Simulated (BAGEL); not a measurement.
# ROHF/6-31G(d) (density fitting with qzvpp-jkfit, spherical functions) run of C3H4B (SMILES BC1=C[CH]1)

What is the vertical doublet–quartet gap of C3H4B at ROHF/6-31G* (density fitting with qzvpp-jkfit, spherical functions)? 

The calculation is run with BAGEL 1.2.2.

1 further run of the same task is left out (set aside as unsound or not needed).

## (1) Starting point

The species is C3H4B (8 atoms), meant as a doublet with charge 0. As SMILES, `BC1=C[CH]1`. The coordinates come from a GFN2-xTB relaxation.

Bond lengths: B1–C2 1.479 Å, C2–C3 1.447 Å, C2–C4 1.446 Å, C3–C4 1.331 Å, B1–H5 1.173 Å, B1–H6 1.173 Å, C3–H7 1.064 Å, C4–H8 1.064 Å. Some angles: B1–C2–C3 152.5°, B1–C2–C4 152.7°, C3–C2–C4 54.8°, C2–C3–C4 62.6°, C2–C4–C3 62.6°, C2–B1–H5 119.5°, C2–B1–H6 119.6°, C2–C3–H7 149.3°, C4–C3–H7 148.1°, C2–C4–H8 149.1°.

## (2) A single-point energy at ROHF/6-31G(d) (density fitting with qzvpp-jkfit, spherical functions)

The input, input.json:

```json
{ "bagel" : [

{
  "title" : "molecule",
  "basis" : "6-31gs.json",
  "df_basis" : "qzvpp-jkfit",
  "angstrom" : "true",
  "geometry" : [
    { "atom" : "B", "xyz" : [      -0.800210,       1.269480,      -0.434340 ] },
    { "atom" : "C", "xyz" : [      -0.042990,       0.068090,      -0.020810 ] },
    { "atom" : "C", "xyz" : [       1.107340,      -0.807640,      -0.081610 ] },
    { "atom" : "C", "xyz" : [       0.124400,      -1.143380,       0.750880 ] },
    { "atom" : "H", "xyz" : [      -0.337820,       1.999830,      -1.226960 ] },
    { "atom" : "H", "xyz" : [      -1.855020,       1.478980,       0.034730 ] },
    { "atom" : "H", "xyz" : [       2.060660,      -1.038380,      -0.493720 ] },
    { "atom" : "H", "xyz" : [      -0.256360,      -1.826990,       1.471830 ] }
  ]
},

{
  "title" : "rohf",
  "nopen" : 1
},

{
  "title" : "print",
  "file" : "orbitals.molden",
  "orbitals" : "true"
}

]}
```

The basis set 6-31G* is read from a file made from the Basis Set Exchange's data (not shown).

Launch:

```sh
$ BAGEL_NUM_THREADS=1 BAGEL input.json > input.out
```

The log of the run:

```text
* using 1 threads per process

  ===============================================================
  ===============================================================

  *** Geometry ***

  { "atom" : "B", "xyz" : [     -1.512178,      2.398970,     -0.820784 ] },
  { "atom" : "C", "xyz" : [     -0.081239,      0.128671,     -0.039325 ] },
  { "atom" : "C", "xyz" : [      2.092569,     -1.526218,     -0.154221 ] },
  { "atom" : "C", "xyz" : [      0.235082,     -2.160675,      1.418958 ] },
  { "atom" : "H", "xyz" : [     -0.638387,      3.779131,     -2.318618 ] },
  { "atom" : "H", "xyz" : [     -3.505480,      2.794867,      0.065630 ] },
  { "atom" : "H", "xyz" : [      3.894083,     -1.962254,     -0.932996 ] },
  { "atom" : "H", "xyz" : [     -0.484450,     -3.452511,      2.781356 ] },

  Number of auxiliary basis functions:      372

  Since a DF basis is specified, we compute 2- and 3-index integrals:
    o Being stored without compression. Storage requirement is 0.012 GB

  Number of basis functions:       64
  Number of electrons      :       27

    * METHOD: MOLECULE                             0.10

  *** Open-shell HF ***

  === Nuclear Repulsion ===
    87.1223947340

      * DIIS with orbital gradients will be used.

  === ROHF iteration (6-31gs.json) ===
      0       -140.38800394          0.03019908           0.04
      1       -140.46537991          0.01102851           0.04
      2       -140.47380066          0.00515477           0.04
      3       -140.47577245          0.00132682           0.04
      4       -140.47609330          0.00033972           0.04
      5       -140.47615215          0.00020019           0.04
      6       -140.47617607          0.00004557           0.04
      7       -140.47618521          0.00002802           0.04
      8       -140.47618597          0.00001331           0.04
      9       -140.47618660          0.00000625           0.04
     10       -140.47618656          0.00000179           0.04
     11       -140.47618651          0.00000072           0.04
     12       -140.47618649          0.00000032           0.04
     13       -140.47618650          0.00000011           0.04
     14       -140.47618650          0.00000005           0.04
     15       -140.47618650          0.00000002           0.04
     16       -140.47618650          0.00000001           0.04
    * SCF iteration converged.

    * S^2 (ROHF) is 0.7500

    * Permanent dipole moment:
           (   -0.751090,     1.192822,    -0.406899) a.u.

    * METHOD: ROHF                                 0.75

    * METHOD: PRINT                                0.01

  ===============================================================
```

It took 1 s on 1 thread of Arm Neoverse V2, shared host.

## (3) The quartet, same level

The input, calc.json:

```json
{ "bagel" : [

{
  "title" : "molecule",
  "basis" : "6-31gs.json",
  "df_basis" : "qzvpp-jkfit",
  "angstrom" : "true",
  "geometry" : [
    { "atom" : "B", "xyz" : [   -0.800210,    1.269480,   -0.434340 ] },
    { "atom" : "C", "xyz" : [   -0.042990,    0.068090,   -0.020810 ] },
    { "atom" : "C", "xyz" : [    1.107340,   -0.807640,   -0.081610 ] },
    { "atom" : "C", "xyz" : [    0.124400,   -1.143380,    0.750880 ] },
    { "atom" : "H", "xyz" : [   -0.337820,    1.999830,   -1.226960 ] },
    { "atom" : "H", "xyz" : [   -1.855020,    1.478980,    0.034730 ] },
    { "atom" : "H", "xyz" : [    2.060660,   -1.038380,   -0.493720 ] },
    { "atom" : "H", "xyz" : [   -0.256360,   -1.826990,    1.471830 ] }
  ]
},
{ "title" : "rohf", "nopen" : 3 },
{ "title" : "print", "file" : "orbitals.molden", "orbitals" : "true" }

]}
```

The basis set 6-31G* is read from a file made from the Basis Set Exchange's data (not shown).

Launch:

```sh
$ BAGEL_NUM_THREADS=1 BAGEL calc.json > calc.out
```

The log of the run:

```text
* using 1 threads per process

  ===============================================================
  ===============================================================

  *** Geometry ***

  { "atom" : "B", "xyz" : [     -1.512178,      2.398970,     -0.820784 ] },
  { "atom" : "C", "xyz" : [     -0.081239,      0.128671,     -0.039325 ] },
  { "atom" : "C", "xyz" : [      2.092569,     -1.526218,     -0.154221 ] },
  { "atom" : "C", "xyz" : [      0.235082,     -2.160675,      1.418958 ] },
  { "atom" : "H", "xyz" : [     -0.638387,      3.779131,     -2.318618 ] },
  { "atom" : "H", "xyz" : [     -3.505480,      2.794867,      0.065630 ] },
  { "atom" : "H", "xyz" : [      3.894083,     -1.962254,     -0.932996 ] },
  { "atom" : "H", "xyz" : [     -0.484450,     -3.452511,      2.781356 ] },

  Number of auxiliary basis functions:      372

  Since a DF basis is specified, we compute 2- and 3-index integrals:
    o Being stored without compression. Storage requirement is 0.012 GB

  Number of basis functions:       64
  Number of electrons      :       27

    * METHOD: MOLECULE                             0.10

  *** Open-shell HF ***

  === Nuclear Repulsion ===
    87.1223947340

      * DIIS with orbital gradients will be used.

  === ROHF iteration (6-31gs.json) ===
      0       -140.15849513          0.03043293           0.04
      1       -140.23591434          0.01401433           0.04
      2       -140.25199277          0.00792025           0.04
      3       -140.25904529          0.00306630           0.04
      4       -140.26396701          0.00182652           0.04
      5       -140.26626338          0.00081314           0.04
      6       -140.26670358          0.00044690           0.04
      7       -140.26681070          0.00023663           0.04
      8       -140.26682867          0.00010274           0.04
      9       -140.26686724          0.00005460           0.04
[... 33 lines of this table left out ...]
     43       -140.26687800          0.00000008           0.04
     44       -140.26687801          0.00000003           0.04
     45       -140.26687801          0.00000001           0.04
     46       -140.26687801          0.00000001           0.04
    * SCF iteration converged.

    * S^2 (ROHF) is 3.7500

    * Permanent dipole moment:
           (   -0.311426,     0.494159,    -0.165433) a.u.

    * METHOD: ROHF                                 1.92

    * METHOD: PRINT                                0.01

  ===============================================================
```

It took 2.2 s on 1 thread of Arm Neoverse V2, shared host.

## (4) Outcome

Level: ROHF/6-31G* (density fitting with qzvpp-jkfit, spherical functions).

```
                                        quantity          value
                           doublet: total energy  -140.47619 Eh
                          doublet: dipole moment         3.73 D
                                   doublet: ⟨S²⟩          0.750
                           quartet: total energy  -140.26688 Eh
                          quartet: dipole moment         1.54 D
                                   quartet: ⟨S²⟩          3.750
vertical energy of the quartet above the doublet       5.696 eV
```

In words: At this shape the quartet lies 5.70 eV (550 kJ/mol) above the doublet.
